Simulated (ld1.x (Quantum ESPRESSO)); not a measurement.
# Pseudopotential generation for Ta: TM, PBE

Aim: build the potential from the settings below, then test how well it stands in for the atom: other configurations, scattering, ghost states and the plane-wave cutoff that it needs.

Program: ld1.x (Quantum ESPRESSO) 7.5. Reference atom: PBE, scalar-relativistic, spherical and spin-unpolarised. All values are calculated.

## (1) The atom and the settings

The settings as typed:

```json
{"element": "tantalum (Ta, Z = 73)", "type": "norm-conserving Troullier–Martins (Kleinman–Bylander form)", "frozen core": "[Xe] 4f14", "valence charge": "5", "reference configuration": "5d3 6s1.5 6p0 (charge +0.5)", "partial waves": "6s (bound): rc 2.35 bohr; 6p (bound, empty): rc 2.70 bohr; 5d (bound): rc 1.95 bohr", "local potential": "all-electron potential smoothed inside 2.00 bohr (lloc = -1)", "core correction": "a·sin(br)/r model core, default radius (core density twice the valence density)"}
```

The nodes and maxima of the atom's own shells, from an earlier all-electron run, set the scale for the radii.

All-electron outer shells of the reference configuration (PBE, scalar-relativistic, ld1.x):

| shell | level (eV) | outermost node (bohr) | outermost maximum (bohr) |
| --- | --- | --- | --- |
| 5p | -42.85 | 0.58 | 1.13 |
| 4f | -28.14 | – | 0.44 |
| 6s | -8.44 | 1.32 | 2.71 |
| 5d | -6.91 | 0.65 | 1.58 |
| 6p | -3.89 | 1.59 | 3.66 |

## (2) Generating the potential

Contents of Ta.in:

```
 &input
   title='Ta', zed=73., rel=1, dft='PBE', iswitch=3,
   config='[Xe] 4f14 5d3 6s1.5 6p0',
   nld=3, rlderiv=2.95, eminld=-3.0, emaxld=5.0, deld=0.02
 /
 &inputp
   pseudotype=2, tm=.true., lloc=-1, rcloc=2.00,
   nlcc=.true.,
   file_pseudopw='Ta.UPF', file_wfcaegen='ae.wfc', file_wfcncgen='nc.wfc', file_beta='beta', file_chi='chi'
 /
3
6S  1  0   1.50   0.00  2.35  2.35  0.0
6P  2  1   0.00   0.00  2.70  2.70  0.0
5D  3  2   3.00   0.00  1.95  1.95  0.0
 &test
   configts(1)='5d3 6s1.5 6p0'
 /
```

On the command line:

```sh
$ ld1.x < Ta.in > Ta.out
```

Output in Ta.out (without the banner and most projector matrices):

```text
     Program LD1 v.7.5
     --------------------------- All-electron run ----------------------------

     Ta
     scalar relativistic calculation

     atomic number is 73.00
     dft =PBE   lsd =0 sic =0 latt =0  beta=0.20 tr2=1.0E-14
     Exchange-correlation= PBE
                           (   1   4   3   4   0   0   0)
     mesh =1273 r(mesh) = 100.43799 a.u. xmin = -7.00 dx = 0.01250
     1 Ry =  13.60569312 eV, c = 137.03599908

     n l     nl                  e(Ry)          e(Ha)          e(eV)
     1 0     1S 1( 2.00)     -4952.0150     -2476.0075    -67375.5962
     2 0     2S 1( 2.00)      -851.0080      -425.5040    -11578.5532
     2 1     2P 1( 6.00)      -745.7296      -372.8648    -10146.1679
     3 0     3S 1( 2.00)      -195.1470       -97.5735     -2655.1103
     3 1     3P 1( 6.00)      -163.8394       -81.9197     -2229.1486
     4 0     4S 1( 2.00)       -39.9890       -19.9945      -544.0782
     4 1     4P 1( 6.00)       -29.7211       -14.8605      -404.3757
     3 2     3D 1(10.00)      -127.3338       -63.6669     -1732.4649
     5 0     5S 1( 2.00)        -5.6186        -2.8093       -76.4443
     5 1     5P 1( 6.00)        -3.1497        -1.5749       -42.8542
     4 2     4D 1(10.00)       -16.5838        -8.2919      -225.6348
     4 3     4F 1(14.00)        -2.0686        -1.0343       -28.1446
     5 2     5D 1( 3.00)        -0.5076        -0.2538        -6.9069
     6 0     6S 1( 1.50)        -0.6204        -0.3102        -8.4403
     6 1     6P 1( 0.00)        -0.2861        -0.1431        -3.8929

     final scf error:  9.5E-15 reached in  23 iterations

     Etot =  -31208.873240 Ry,  -15604.436620 Ha, -424618.352018 eV

     Ekin =   34296.027044 Ry,   17148.013522 Ha,  466621.219302 eV
     Encl =  -77065.188863 Ry,  -38532.594432 Ha,-1048525.310140 eV
     Eh   =   12190.301054 Ry,    6095.150527 Ha,  165857.495222 eV
     Exc  =    -630.012475 Ry,    -315.006238 Ha,   -8571.756402 eV

     normalization and overlap integrals

     s(1S/1S) =  1.000000  <r> =   0.0187  <r2> =    0.0005  r(max) =   0.0116
     s(2S/2S) =  1.000000  <r> =   0.0789  <r2> =    0.0074  r(max) =   0.0670
     s(2P/2P) =  1.000000  <r> =   0.0706  <r2> =    0.0061  r(max) =   0.0549
     s(3S/3S) =  1.000000  <r> =   0.2048  <r2> =    0.0479  r(max) =   0.1891
     s(3P/3P) =  1.000000  <r> =   0.2049  <r2> =    0.0487  r(max) =   0.1868
     s(4S/4S) =  1.000000  <r> =   0.4587  <r2> =    0.2376  r(max) =   0.4262
     s(4P/4P) =  1.000000  <r> =   0.4877  <r2> =    0.2706  r(max) =   0.4480
     s(3D/3D) =  1.000000  <r> =   0.1856  <r2> =    0.0404  r(max) =   0.1529
     s(5S/5S) =  1.000000  <r> =   1.1003  <r2> =    1.3615  r(max) =   0.9847
     s(5P/5P) =  1.000000  <r> =   1.2941  <r2> =    1.9025  r(max) =   1.1298
     s(4D/4D) =  1.000000  <r> =   0.5231  <r2> =    0.3173  r(max) =   0.4593
     s(4F/4F) =  1.000000  <r> =   0.6395  <r2> =    0.5211  r(max) =   0.4424
     s(5D/5D) =  1.000000  <r> =   2.1740  <r2> =    5.7498  r(max) =   1.5833
     s(6S/6S) =  1.000000  <r> =   3.1774  <r2> =   11.4471  r(max) =   2.7102
     s(6P/6P) =  1.000000  <r> =   4.3870  <r2> =   22.0291  r(max) =   3.6585

     ------------------------ End of All-electron run ------------------------

     --------------------- Generating NC pseudopotential ---------------------

      Generating local potential from pseudized AE potential:
      Matching radius rcloc =   2.0000

      Local pseudo, rcloc= 1.983 Estimated cut-off energy=     6.26 Ry

      Computing core charge for nlcc:

       r > 1.75 : true rho core
       r < 1.75 : rho core = a sin(br)/r    a=   4.30  b=   1.53

      Integrated core pseudo-charge :   6.37

      Wfc   6S  rcut= 2.362  Using Troullier-Martins method

      Wfc   6P  rcut= 2.677  Using Troullier-Martins method

      Wfc   5D  rcut= 1.934  Using Troullier-Martins method

     ------------------- End of pseudopotential generation -------------------

     [... the all-electron block is printed once more ...]


     Computing logarithmic derivative in   2.93971
     Computing logarithmic derivative in   2.93971
     Computing the partial wave expansion
     R is outside the sphere for l=    0 j= 0.00
     R is outside the sphere for l=    1 j= 0.00
     R is outside the sphere for l=    2 j= 0.00

     ---------------------- Testing the pseudopotential ----------------------

     Ta
     scalar relativistic calculation

     atomic number is 73.00   valence charge is  5.00
     dft =PBE   lsd =0 sic =0 latt =0  beta=0.20 tr2=1.0E-14
     mesh =1273 r(mesh) = 100.43799 xmin = -7.00 dx = 0.01250

     n l     nl             e AE (Ry)        e PS (Ry)    De AE-PS (Ry)
     3 2     5D   1( 3.00)       -0.50765       -0.50765       -0.00000
     1 0     6S   1( 1.50)       -0.62035       -0.62035        0.00000
     2 1     6P   1( 0.00)       -0.28613       -0.28612       -0.00000

     eps = 6.1E-15  iter =  3

     Etot =  -31208.873240 Ry,  -15604.436620 Ha, -424618.352018 eV
     Etotps =   -15.806413 Ry,      -7.903207 Ha,    -215.057208 eV

     Ekin =       8.858980 Ry,       4.429490 Ha,     120.532564 eV
     Encl =     -22.435854 Ry,     -11.217927 Ha,    -305.255346 eV
     Ehrt =       7.322406 Ry,       3.661203 Ha,      99.626402 eV
     Ecxc =      -9.774809 Ry,      -4.887404 Ha,    -132.993051 eV
     (Ecc =      -6.381396 Ry,      -3.190698 Ha,     -86.823320 eV)
     Epseu=       0.222864 Ry,       0.111432 Ha,       3.032223 eV

     ---------------------- End of pseudopotential test ----------------------
```

Wall time 1.7 s (1 thread of Neoverse-V2, shared host). (Generation and the later configuration tests together.)

All-electron and pseudo partial waves u(r) = r·R(r), from the program's wave files:

```
r (bohr)    5d AE   5d PS
   0.135   0.1914  0.0028
   0.270  -0.1530  0.0212
   0.405  -0.3066  0.0666
   0.540  -0.1799  0.1425
   0.675   0.0448  0.2441
   0.810   0.2624  0.3592
   0.945   0.4368  0.4724
   1.080   0.5624  0.5702
   1.215   0.6448  0.6439
   1.350   0.6926  0.6909
   1.485   0.7144  0.7136
   1.620   0.7172  0.7171
   1.755   0.7069  0.7068
   1.890   0.6875  0.6875
   2.025   0.6623  0.6623
   2.160   0.6335  0.6335
   2.295   0.6026  0.6026
   2.430   0.5709  0.5709
   2.565   0.5390  0.5390
   2.700   0.5074  0.5074
   2.835   0.4765  0.4765
   2.970   0.4465  0.4465
   3.105   0.4176  0.4176
   3.240   0.3898  0.3898
   3.375   0.3634  0.3634
   3.510   0.3382  0.3382
```

[end of part 1 of 2]
